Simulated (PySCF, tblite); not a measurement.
# C₄H₂F₂N₂: changes of charge

Aim: compute the changes of charge of C₄H₂F₂N₂ (`Fc1ccc(F)nn1`).

Programs: tblite 0.8.0 and PySCF 2.14.0, with routines of our own; each step states its level. All values are computed. Atoms count from 0.

## 1. The system as given

10 atoms, charge 0, multiplicity 1; geometry from: start built from the parent or by distance geometry.

## 2. Relaxing the molecule with GFN2-xTB

What the job is given:

```
{"job": {"kind": "relax", "xc": "GFN2-xTB", "basis": "xTB"}, "charge": 0, "multiplicity": 1}
F      2.757200    -0.412600     0.063800
C      1.359800    -0.401900     0.001800
C      0.719300     0.792900     0.063500
C     -0.683500     0.758100    -0.007500
C     -1.371500    -0.464900    -0.054400
F     -2.751300    -0.498700    -0.120400
N     -0.644400    -1.594600    -0.107200
N      0.695500    -1.578600    -0.047700
H      1.203100     1.743700     0.119700
H     -1.266300     1.665800     0.043400
```

The run is started by

```bash
> OMP_NUM_THREADS=1 python redox_run.py task.json out
```

The driver reads the jobs from task.json and runs them one after another.

Standard output:

```text
step      E/eV     max force
  0    -675.74225    2.604
  1    -675.98295    1.668
  2    -676.09226    1.396
  3    -676.18139    0.718
  4    -676.21124    0.353
  5    -676.22154    0.287
  6    -676.22675    0.228
  7    -676.22929    0.123
  8    -676.23045    0.090
  9    -676.23138    0.099
 10    -676.23191    0.068
 11    -676.23207    0.025
 12    -676.23209    0.015
 13    -676.23211    0.015
 14    -676.23213    0.011
 15    -676.23214    0.010
 16    -676.23215    0.006
```

Relaxation path:

| step | energy from step 0 (eV) | largest force (eV/Å) |
| --- | --- | --- |
| 0 | 0.0000 | 2.6036 |
| 1 | -0.2407 | 1.6678 |
| 2 | -0.3500 | 1.3961 |
| 3 | -0.4391 | 0.7181 |
| 4 | -0.4690 | 0.3533 |
| 5 | -0.4793 | 0.2871 |
| 6 | -0.4845 | 0.2277 |
| 7 | -0.4870 | 0.1228 |
| 8 | -0.4882 | 0.0900 |
| 9 | -0.4891 | 0.0993 |
| 10 | -0.4897 | 0.0677 |
| 11 | -0.4898 | 0.0249 |
| 12 | -0.4898 | 0.0154 |
| 13 | -0.4899 | 0.0151 |
| 14 | -0.4899 | 0.0112 |
| 15 | -0.4899 | 0.0101 |
| 16 | -0.4899 | 0.0063 |

Close pairs (by a distance rule), those that changed most:

| bond | before (Å) | after (Å) | change (Å) |
| --- | --- | --- | --- |
| F0–C1 | 1.399 | 1.329 | -0.070 |
| C4–F5 | 1.382 | 1.329 | -0.053 |
| N6–N7 | 1.341 | 1.297 | -0.044 |
| C1–C2 | 1.357 | 1.401 | +0.044 |
| C1–N7 | 1.352 | 1.311 | -0.041 |
| C4–N6 | 1.345 | 1.311 | -0.034 |
| C2–C3 | 1.405 | 1.376 | -0.029 |
| C2–H8 | 1.068 | 1.078 | +0.010 |

The next job starts from the end point, and lists it.

## 3. Vibrational analysis with GFN2-xTB

What the job is given:

```
{"job": {"kind": "ir", "xc": "GFN2-xTB", "basis": "xTB"}, "charge": 0, "multiplicity": 1}
F      2.634010    -0.476376     0.053222
C      1.306682    -0.418733     0.015702
C      0.674498     0.830643     0.056718
C     -0.700251     0.808091     0.012897
C     -1.287531    -0.461215    -0.067372
F     -2.612197    -0.560871    -0.114918
N     -0.618305    -1.587926    -0.099740
N      0.678287    -1.566698    -0.058156
H      1.247806     1.741922     0.118913
H     -1.305232     1.700472     0.037678
```

Standard output:

```text
mode    cm-1     km/mol
  1     130.6      2.55
  2     329.7      0.00
  3     334.6      8.71
  4     414.3      0.00
  5     425.2      1.94
  6     459.1      0.54
  7     483.1     18.31
  8     617.1      2.12
  9     724.0      0.00
 10     764.7     41.29
 11     836.8     51.00
 12     900.3     12.84
 13     920.2      0.00
 14    1040.9      4.40
 15    1101.6      5.96
 16    1196.5    176.24
 17    1222.3      9.17
 18    1316.4      0.60
 19    1374.3     82.87
 20    1404.8    416.62
 21    1530.4     12.83
 22    1552.9      6.94
 23    3099.3      2.66
 24    3109.3      1.11
ZPE 151.258  H(298)-E 169.453  G(298)-E 73.574 kJ/mol  S 321.58 J/(mol K)
```

The strongest bands and the atoms that carry them (share of the mass-weighted mode):

| cm⁻¹ | km/mol | atoms |
| --- | --- | --- |
| 483 | 18.3 | C4 32 %, C1 32 %, H9 12 %, H8 12 % |
| 765 | 41.3 | F5 24 %, F0 24 %, N7 20 %, N6 20 % |
| 837 | 51.0 | H8 31 %, H9 31 %, C3 11 %, C2 11 % |
| 900 | 12.8 | C3 22 %, C2 22 %, N6 15 %, N7 15 % |
| 1196 | 176.2 | H8 20 %, H9 20 %, C4 17 %, C1 16 % |
| 1374 | 82.9 | C4 24 %, C1 23 %, N6 19 %, N7 19 % |
| 1405 | 416.6 | C1 26 %, C4 26 % |
| 1530 | 12.8 | C1 29 %, C4 29 %, C2 11 %, C3 11 % |

## 4. Geometry optimisation at PBE0-D3(BJ)/def2-SVP

The job, as its differences from that of step 3:

```diff
@@ -1,2 +1,2 @@
-{"job": {"kind": "ir", "xc": "GFN2-xTB", "basis": "xTB"}, "charge": 0, "multiplicity": 1}
+{"job": {"xc": "PBE0", "basis": "def2-SVP", "d3": "d3bj", "grid": 1, "kind": "geom"}, "charge": 0, "multiplicity": 1}
 F      2.634010    -0.476376     0.053222
```

Standard output:

```text
step   0  E = -461.94225922  max force = 0.021482
step   1  E = -461.94309342  max force = 0.003370
step   2  E = -461.94313599  max force = 0.000774
step   3  E = -461.94313607  max force = 0.001844
step   4  E = -461.94314778  max force = 0.000149
optimisation converged
```

It took 26 s on 1 thread of Arm Neoverse V1, shared host.

The steps of the relaxation:

| step | energy from step 0 (eV) | largest force component (eV/Å) |
| --- | --- | --- |
| 0 | 0.0000 | 1.1046 |
| 1 | -0.0227 | 0.1733 |
| 2 | -0.0239 | 0.0398 |
| 3 | -0.0239 | 0.0948 |
| 4 | -0.0242 | 0.0077 |

Distances of close pairs at the start and the end, largest changes first:

| bond | before (Å) | after (Å) | change (Å) |
| --- | --- | --- | --- |
| N6–N7 | 1.297 | 1.319 | +0.022 |
| C3–H9 | 1.078 | 1.091 | +0.013 |
| C2–H8 | 1.078 | 1.091 | +0.013 |
| C4–F5 | 1.329 | 1.318 | -0.011 |
| F0–C1 | 1.329 | 1.318 | -0.011 |
| C1–N7 | 1.311 | 1.307 | -0.004 |
| C4–N6 | 1.311 | 1.307 | -0.004 |
| C2–C3 | 1.376 | 1.377 | +0.001 |

The next job starts from the end point, and lists it.

| at the end point | value |
| --- | --- |
| point group (found at 0.08 Å tolerance) | C2v |
| rotational constants (GHz, main isotopes) | 6.010, 1.539, 1.225 |
| dipole moment (D) | 4.46 |

## 5. Harmonic vibrations (C₄H₂F₂N₂): PBE0-D3(BJ)/def2-SVP

What the job is given:

```
{"job": {"xc": "PBE0", "basis": "def2-SVP", "d3": "d3bj", "grid": 2, "kind": "hessian"}, "charge": 0, "multiplicity": 1}
F      2.618249    -0.464513     0.254728
C      1.308938    -0.417331     0.106923
C      0.661320     0.825203     0.150499
C     -0.706082     0.799183    -0.009773
C     -1.278775    -0.466516    -0.197419
F     -2.583713    -0.563612    -0.357643
N     -0.606027    -1.586977    -0.226811
N      0.703834    -1.561909    -0.073202
H      1.225972     1.746421     0.302596
H     -1.324695     1.697926     0.004519
```

Standard output:

```text
coarse grid: 9880 points
cycle   1  E = -461.8028366990  dE =  1.594e+00  |g| = 6.775e-01  |ddm| = 3.897e+00
cycle   2  E = -461.7318901751  dE =  7.095e-02  |g| = 9.479e-01  |ddm| = 1.488e+00
cycle   3  E = -461.8855662593  dE = -1.537e-01  |g| = 8.630e-02  |ddm| = 9.101e-01
cycle   4  E = -461.8862858793  dE = -7.196e-04  |g| = 5.857e-02  |ddm| = 1.122e-01
cycle   5  E = -461.8871807508  dE = -8.949e-04  |g| = 1.228e-02  |ddm| = 7.129e-02
cycle   6  E = -461.8872100564  dE = -2.931e-05  |g| = 5.608e-03  |ddm| = 1.589e-02
cycle   7  E = -461.8872168519  dE = -6.796e-06  |g| = 4.648e-04  |ddm| = 5.642e-03
final grid: 100768 points
cycle   8  E = -461.9431065238  dE = -2.248e-05  |g| = 6.283e-03  |ddm| = 2.155e-02
cycle   9  E = -461.9430988217  dE =  7.702e-06  |g| = 9.159e-03  |ddm| = 1.473e-02
cycle  10  E = -461.9431150122  dE = -1.619e-05  |g| = 1.028e-03  |ddm| = 9.170e-03
cycle  11  E = -461.9431152182  dE = -2.060e-07  |g| = 4.364e-04  |ddm| = 1.250e-03
cycle  12  E = -461.9431152656  dE = -4.741e-08  |g| = 7.356e-05  |ddm| = 5.049e-04
cycle  13  E = -461.9431152668  dE = -1.145e-09  |g| = 1.798e-05  |ddm| = 8.394e-05
cycle  14  E = -461.9431152668  dE = -5.366e-11  |g| = 7.942e-06  |ddm| = 2.087e-05
converged SCF energy = -461.9431152668

mode    cm-1
  1     149.2
  2     355.6
  3     375.6
  4     470.4
  5     496.1
  6     507.0
  7     563.0
  8     645.8
  9     761.2
 10     793.8
 11     862.5
 12     908.4
 13     990.5
 14    1059.2
 15    1109.7
 16    1286.8
 17    1326.4
 18    1374.9
 19    1432.8
 20    1540.8
 21    1658.6
 22    1696.7
 23    3239.6
 24    3252.0
ZPE 160.638  H(298)-E 177.817  G(298)-E 83.715 kJ/mol  S 315.62 J/(mol K)
```

Wall time 3.4 min (1 thread of Arm Neoverse V1, shared host); peak memory 1.8 GiB.

Zero-point energy 160.64 kJ/mol (xTB gave 151.26).

## 6. Single point (C4H2F2N2): wB97X-D3(BJ)/ma-def2-TZVP

Geometry: PBE0-D3(BJ)/def2-SVP.

The job, as its differences from that of step 5:

```diff
@@ -1,2 +1,2 @@
-{"job": {"xc": "PBE0", "basis": "def2-SVP", "d3": "d3bj", "grid": 2, "kind": "hessian"}, "charge": 0, "multiplicity": 1}
+{"job": {"kind": "sp", "xc": "wB97X", "basis": "ma-def2-TZVP", "d3": "d3bj", "grid": 2}, "charge": 0, "multiplicity": 1}
 F      2.618249    -0.464513     0.254728
```

Standard output:

```text
coarse grid: 9880 points
cycle   1  E = -462.9458955878  dE =  1.962e+00  |g| = 8.032e-01  |ddm| = 3.112e+00
cycle   2  E = -462.9576995431  dE = -1.180e-02  |g| = 8.660e-01  |ddm| = 1.585e+00
cycle   3  E = -463.0723445513  dE = -1.146e-01  |g| = 7.546e-02  |ddm| = 5.807e-01
cycle   4  E = -463.0733754949  dE = -1.031e-03  |g| = 2.849e-02  |ddm| = 1.222e-01
cycle   5  E = -463.0735600249  dE = -1.845e-04  |g| = 1.227e-02  |ddm| = 5.018e-02
cycle   6  E = -463.0736018925  dE = -4.187e-05  |g| = 4.634e-03  |ddm| = 1.609e-02
cycle   7  E = -463.0736071992  dE = -5.307e-06  |g| = 1.203e-03  |ddm| = 5.873e-03
final grid: 100768 points
cycle   8  E = -463.0610643835  dE = -6.574e-05  |g| = 5.990e-03  |ddm| = 9.104e-02
cycle   9  E = -463.0610649485  dE = -5.650e-07  |g| = 5.818e-03  |ddm| = 8.833e-03
cycle  10  E = -463.0610692212  dE = -4.273e-06  |g| = 5.468e-04  |ddm| = 2.812e-03
cycle  11  E = -463.0610693045  dE = -8.324e-08  |g| = 2.226e-04  |ddm| = 8.621e-04
cycle  12  E = -463.0610693267  dE = -2.222e-08  |g| = 7.514e-05  |ddm| = 3.767e-04
cycle  13  E = -463.0610693326  dE = -5.884e-09  |g| = 5.558e-05  |ddm| = 1.810e-04
converged SCF energy = -463.0610693326
```

Run time: 19 s. Hardware: 1 thread of Arm Neoverse V1, shared host; peak memory 1.1 GiB.

## 7. Single point (C4H2F2N2+ (doublet)): wB97X-D3(BJ)/ma-def2-TZVP

Geometry: PBE0-D3(BJ)/def2-SVP, that of another charge or spin state.

The job, as its differences from that of step 6:

```diff
@@ -1,2 +1,2 @@
-{"job": {"kind": "sp", "xc": "wB97X", "basis": "ma-def2-TZVP", "d3": "d3bj", "grid": 2}, "charge": 0, "multiplicity": 1}
+{"job": {"kind": "sp", "xc": "wB97X", "basis": "ma-def2-TZVP", "d3": "d3bj", "grid": 2}, "charge": 1, "multiplicity": 2}
 F      2.618249    -0.464513     0.254728
```

Standard output:

```text
final grid: 100768 points
cycle   1  E = -462.6950164594  dE = -9.288e-11  |g| = 9.949e-05  |ddm| = 1.143e-04
converged SCF energy = -462.6950164594
```

It took 85 s on 1 thread of Arm Neoverse V1, shared host; peak memory 1.4 GiB.

## 8. Relaxing the molecule with GFN2-xTB

This step treats C4H2F2N2+ (doublet), labelled `F[C]1C=CC(F)=[N+]=N1` (the label fixes atoms and charge, not where charge and spin sit).

What the job is given:

```
{"job": {"kind": "relax", "xc": "GFN2-xTB", "basis": "xTB"}, "charge": 1, "multiplicity": 2}
F      2.634500    -0.470600     0.249400
C      1.298200    -0.408700     0.083900
C      0.678800     0.817600     0.153700
C     -0.708600     0.813800    -0.030400
C     -1.282000    -0.470400    -0.186100
F     -2.594700    -0.565300    -0.366400
N     -0.605600    -1.581100    -0.237800
N      0.715300    -1.552900    -0.068200
H      1.235000     1.739600     0.301400
H     -1.334100     1.695200     0.009800
```

Standard output:

```text
step      E/eV     max force
  0    -661.54632    4.790
  1    -661.91852    3.032
  2    -662.03704    0.846
  3    -662.06045    0.496
  4    -662.08610    0.332
  5    -662.09118    0.160
  6    -662.09323    0.104
  7    -662.09396    0.085
  8    -662.09442    0.046
  9    -662.09458    0.040
 10    -662.09478    0.046
 11    -662.09496    0.043
 12    -662.09505    0.021
 13    -662.09507    0.008
```

Step by step:

| step | energy from step 0 (eV) | largest force (eV/Å) |
| --- | --- | --- |
| 0 | 0.0000 | 4.7898 |
| 1 | -0.3722 | 3.0322 |
| 2 | -0.4907 | 0.8457 |
| 3 | -0.5141 | 0.4964 |
| 4 | -0.5398 | 0.3317 |
| 5 | -0.5449 | 0.1598 |
| 6 | -0.5469 | 0.1041 |
| 7 | -0.5476 | 0.0851 |
| 8 | -0.5481 | 0.0464 |
| 9 | -0.5483 | 0.0398 |
| 10 | -0.5485 | 0.0461 |
| 11 | -0.5486 | 0.0430 |
| 12 | -0.5487 | 0.0209 |
| 13 | -0.5487 | 0.0083 |

Distances of close pairs at the start and the end, largest changes first:

| bond | before (Å) | after (Å) | change (Å) |
| --- | --- | --- | --- |
| N6–N7 | 1.332 | 1.231 | -0.101 |
| F0–C1 | 1.348 | 1.286 | -0.062 |
| C4–F5 | 1.328 | 1.286 | -0.043 |
| C1–C2 | 1.376 | 1.418 | +0.042 |
| C2–C3 | 1.400 | 1.369 | -0.031 |
| C1–N7 | 1.293 | 1.313 | +0.020 |
| C4–N6 | 1.301 | 1.313 | +0.012 |
| C3–H9 | 1.082 | 1.086 | +0.005 |

The next job starts from the end point, and lists it.

## 9. Harmonic vibrations with GFN2-xTB

What the job is given:

```
{"job": {"kind": "ir", "xc": "GFN2-xTB", "basis": "xTB"}, "charge": 1, "multiplicity": 2}
F      2.649969    -0.494258     0.244676
C      1.373896    -0.413999     0.107404
C      0.659797     0.810508     0.144524
C     -0.699616     0.785056    -0.013369
C     -1.340477    -0.464855    -0.207782
F     -2.610170    -0.592560    -0.366378
N     -0.563053    -1.522844    -0.221449
N      0.659751    -1.499934    -0.078893
H      1.219617     1.728801     0.296451
H     -1.312927     1.681269     0.004177
```

Standard output:

```text
mode    cm-1     km/mol
  1     137.0      6.31
  2     332.0     13.95
  3     350.2      0.00
  4     445.8      1.88
  5     450.7      0.00
  6     459.4      2.22
  7     525.2      5.09
  8     628.6      6.02
  9     644.4      0.00
 10     750.6      1.70
 11     822.3    107.77
 12     870.9      0.01
 13     887.2      8.07
 14     987.2     35.38
 15    1067.8     10.27
 16    1179.9     26.21
 17    1216.4      5.75
 18    1390.3     70.32
 19    1412.3     20.48
 20    1452.0     53.65
 21    1492.6    737.97
 22    1663.5     66.42
 23    3010.5     50.81
 24    3025.4    202.47
ZPE 150.742  H(298)-E 168.786  G(298)-E 71.575 kJ/mol  S 326.04 J/(mol K)
```

The strongest bands and the atoms that carry them (share of the mass-weighted mode):

| cm⁻¹ | km/mol | atoms |
| --- | --- | --- |
| 822 | 107.8 | H9 35 %, H8 35 %, C3 10 %, C2 10 % |
| 987 | 35.4 | H9 18 %, H8 18 %, N6 15 %, N7 15 % |
| 1390 | 70.3 | C1 29 %, C4 29 %, C3 12 %, C2 12 % |
| 1452 | 53.6 | N6 19 %, N7 19 %, C1 19 %, C4 19 % |
| 1493 | 738.0 | C4 35 %, C1 35 % |
| 1664 | 66.4 | N7 32 %, N6 32 %, C2 11 %, C3 11 % |
| 3010 | 50.8 | H8 48 %, H9 45 % |
| 3025 | 202.5 | H9 47 %, H8 45 % |

## 10. Relaxing the molecule at PBE0-D3(BJ)/def2-SVP

This step treats C₄H₂F₂N₂+ (doublet), labelled `F[C]1C=CC(F)=[N+]=N1` (the label fixes atoms and charge, not where charge and spin sit).

The job, as its differences from that of step 9:

```diff
@@ -1,2 +1,2 @@
-{"job": {"kind": "ir", "xc": "GFN2-xTB", "basis": "xTB"}, "charge": 1, "multiplicity": 2}
+{"job": {"xc": "PBE0", "basis": "def2-SVP", "d3": "d3bj", "grid": 1, "kind": "geom"}, "charge": 1, "multiplicity": 2}
 F      2.649969    -0.494258     0.244676
```

Standard output:

```text
step   0  E = -461.60714984  max force = 0.012641
step   1  E = -461.60671325  max force = 0.004997
step   2  E = -461.60732001  max force = 0.004486
step   3  E = -461.60750180  max force = 0.001545
step   4  E = -461.60732951  max force = 0.004377
step   5  E = -461.60756165  max force = 0.000485
step   6  E = -461.60753933  max force = 0.000900
step   7  E = -461.60755858  max force = 0.000276
step   8  E = -461.60756222  max force = 0.000247
optimisation converged
```

Run time: 97 s. Hardware: 1 thread of Arm Neoverse V1, shared host; peak memory 0.54 GiB.

Step by step: (the energy doesn't fall at every step)

| step | energy from step 0 (eV) | largest force component (eV/Å) |
| --- | --- | --- |
| 0 | 0.0000 | 0.6500 |
| 1 | 0.0119 | 0.2570 |
| 2 | -0.0046 | 0.2307 |
| 3 | -0.0096 | 0.0794 |
| 4 | -0.0049 | 0.2251 |
| 5 | -0.0112 | 0.0249 |
| 6 | -0.0106 | 0.0463 |
| 7 | -0.0111 | 0.0142 |
| 8 | -0.0112 | 0.0127 |

Distances of close pairs at the start and the end, largest changes first:

| bond | before (Å) | after (Å) | change (Å) |
| --- | --- | --- | --- |
| C2–C3 | 1.369 | 1.379 | +0.010 |
| N6–N7 | 1.231 | 1.222 | -0.010 |
| C3–H9 | 1.086 | 1.095 | +0.009 |
| C2–H8 | 1.086 | 1.095 | +0.009 |
| F0–C1 | 1.286 | 1.278 | -0.008 |
| C4–F5 | 1.286 | 1.278 | -0.008 |
| C1–N7 | 1.313 | 1.320 | +0.007 |
| C4–N6 | 1.313 | 1.320 | +0.007 |

The final coordinates are the input of the step that follows.

| at the end point | value |
| --- | --- |
| point group (found at 0.08 Å tolerance) | C2v |
| rotational constants (GHz, main isotopes) | 6.369, 1.506, 1.218 |
| ⟨S²⟩ | 0.757 |

## 11. Harmonic vibrations (C4H2F2N2+ (doublet), F[C]1C=CC(F)=[N+]=N1): PBE0-D3(BJ)/def2-SVP

What the job is given:

```
{"job": {"xc": "PBE0", "basis": "def2-SVP", "d3": "d3bj", "grid": 2, "kind": "hessian"}, "charge": 1, "multiplicity": 2}
F      2.583817    -0.568152    -0.569373
C      1.337825    -0.445576    -0.313678
C      0.698581     0.790902    -0.072502
C     -0.653914     0.798978     0.195127
C     -1.350732    -0.429831     0.217334
F     -2.602046    -0.538301     0.452512
N     -0.630912    -1.509101    -0.025133
N      0.567614    -1.516180    -0.261972
H      1.294420     1.708785    -0.104421
H     -1.206188     1.723887     0.390243
```

Standard output:

```text
coarse grid: 9880 points
cycle   1  E = -461.4305699675  dE =  2.194e+00  |g| = 5.344e-01  |ddm| = 2.764e+00
cycle   2  E = -461.2517570504  dE =  1.788e-01  |g| = 8.812e-01  |ddm| = 1.211e+00
cycle   3  E = -461.5452541094  dE = -2.935e-01  |g| = 1.267e-01  |ddm| = 8.379e-01
cycle   4  E = -461.5507351693  dE = -5.481e-03  |g| = 6.100e-02  |ddm| = 1.564e-01
cycle   5  E = -461.5523939806  dE = -1.659e-03  |g| = 1.856e-02  |ddm| = 6.039e-02
cycle   6  E = -461.5525574767  dE = -1.635e-04  |g| = 6.773e-03  |ddm| = 2.540e-02
cycle   7  E = -461.5525880635  dE = -3.059e-05  |g| = 2.188e-03  |ddm| = 9.746e-03
cycle   8  E = -461.5525940610  dE = -5.997e-06  |g| = 7.424e-04  |ddm| = 4.451e-03
final grid: 100768 points
cycle   9  E = -461.6075747564  dE = -2.143e-05  |g| = 3.250e-03  |ddm| = 1.314e-02
cycle  10  E = -461.6075713223  dE =  3.434e-06  |g| = 4.662e-03  |ddm| = 7.021e-03
cycle  11  E = -461.6075797821  dE = -8.460e-06  |g| = 5.220e-04  |ddm| = 4.561e-03
cycle  12  E = -461.6075799191  dE = -1.371e-07  |g| = 2.264e-04  |ddm| = 6.660e-04
cycle  13  E = -461.6075799627  dE = -4.356e-08  |g| = 1.551e-04  |ddm| = 3.789e-04
cycle  14  E = -461.6075799969  dE = -3.420e-08  |g| = 5.308e-05  |ddm| = 3.631e-04
cycle  15  E = -461.6075800032  dE = -6.279e-09  |g| = 4.085e-05  |ddm| = 2.168e-04
cycle  16  E = -461.6075800041  dE = -9.834e-10  |g| = 1.596e-05  |ddm| = 6.286e-05
cycle  17  E = -461.6075800043  dE = -1.381e-10  |g| = 5.827e-06  |ddm| = 2.309e-05
cycle  18  E = -461.6075800043  dE = -1.512e-11  |g| = 1.332e-06  |ddm| = 6.305e-06
converged SCF energy = -461.6075800043

mode    cm-1
  1     149.9
  2     366.9
  3     371.0
  4     478.1
  5     483.4
  6     501.6
  7     583.8
  8     624.4
  9     652.5
 10     757.0
 11     857.9
 12     909.3
 13     986.1
 14    1021.7
 15    1125.9
 16    1305.2
 17    1307.8
 18    1486.6
 19    1544.9
 20    1600.2
 21    1604.0
 22    1875.0
 23    3222.9
 24    3230.7
ZPE 161.776  H(298)-E 179.085  G(298)-E 83.134 kJ/mol  S 321.82 J/(mol K)
```

Run time: 8.5 min. Hardware: 1 thread of Arm Neoverse V1, shared host; peak memory 2 GiB.

Zero-point energy 161.78 kJ/mol (xTB gave 150.74).

## 12. Single point (C₄H₂F₂N₂): wB97X-D3(BJ)/ma-def2-TZVP

Geometry: PBE0-D3(BJ)/def2-SVP, that of another charge or spin state.

The job, as its differences from that of step 11:

```diff
@@ -1,2 +1,2 @@
-{"job": {"xc": "PBE0", "basis": "def2-SVP", "d3": "d3bj", "grid": 2, "kind": "hessian"}, "charge": 1, "multiplicity": 2}
+{"job": {"kind": "sp", "xc": "wB97X", "basis": "ma-def2-TZVP", "d3": "d3bj", "grid": 2}, "charge": 0, "multiplicity": 1}
 F      2.583817    -0.568152    -0.569373
```

Standard output:

```text
coarse grid: 9880 points
cycle   1  E = -462.9350493115  dE =  2.237e+00  |g| = 7.616e-01  |ddm| = 3.241e+00
cycle   2  E = -462.9578155368  dE = -2.277e-02  |g| = 7.684e-01  |ddm| = 1.480e+00
cycle   3  E = -463.0482318082  dE = -9.042e-02  |g| = 7.548e-02  |ddm| = 5.645e-01
cycle   4  E = -463.0492510130  dE = -1.019e-03  |g| = 2.844e-02  |ddm| = 1.303e-01
cycle   5  E = -463.0494430128  dE = -1.920e-04  |g| = 1.120e-02  |ddm| = 5.532e-02
cycle   6  E = -463.0494822884  dE = -3.928e-05  |g| = 3.954e-03  |ddm| = 1.707e-02
cycle   7  E = -463.0494876618  dE = -5.373e-06  |g| = 1.370e-03  |ddm| = 6.749e-03
final grid: 100768 points
cycle   8  E = -463.0360643593  dE = -6.327e-05  |g| = 6.532e-03  |ddm| = 9.672e-02
cycle   9  E = -463.0360651396  dE = -7.803e-07  |g| = 6.423e-03  |ddm| = 9.636e-03
cycle  10  E = -463.0360703387  dE = -5.199e-06  |g| = 5.255e-04  |ddm| = 3.326e-03
cycle  11  E = -463.0360704600  dE = -1.213e-07  |g| = 2.667e-04  |ddm| = 1.115e-03
cycle  12  E = -463.0360705000  dE = -4.002e-08  |g| = 9.901e-05  |ddm| = 5.161e-04
cycle  13  E = -463.0360705126  dE = -1.253e-08  |g| = 6.522e-05  |ddm| = 2.869e-04
cycle  14  E = -463.0360705160  dE = -3.471e-09  |g| = 1.791e-05  |ddm| = 1.700e-04
converged SCF energy = -463.0360705160
```

Wall time 25 s (1 thread of Arm Neoverse V1, shared host); peak memory 1.2 GiB.

[end of part 1 of 2]
